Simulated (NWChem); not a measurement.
System: oxalic acid (C2H2O4); SMILES OC(=O)C(O)=O

```xyz
8

O      1.0541     1.3964    -0.0115
C     -0.1094     0.7597     0.0005
O     -1.1860     1.2831     0.0112
C      0.1094    -0.7597     0.0005
O     -1.0541    -1.3964    -0.0115
O      1.1860    -1.2831     0.0112
H      0.8544     2.3455    -0.0093
H     -0.8544    -2.3455    -0.0093
```
Atoms are numbered in this order, from 1.

Computed with NWChem. All runs use the structure optimised with PBE0/def2-SVP. Solvent water, SMD (1 M gas to 1 M solution), gas-phase geometry.

Q: Order these runs by computing time, cheapest first, and give rough ratios: PBE0/pcseg-1; PBE0/aug-pcseg-1; PBE0/3-21G.

A: PBE0/3-21G (1), PBE0/pcseg-1 (3), PBE0/aug-pcseg-1 (20). Ratios are rough, from one shared machine; the cheapest took around 6 core-seconds (rough). What differs between the cheapest and the dearest: solvation free energy (kcal/mol) -14.1 → -11.2; dipole in solution (D) 0.03 → 0.04.
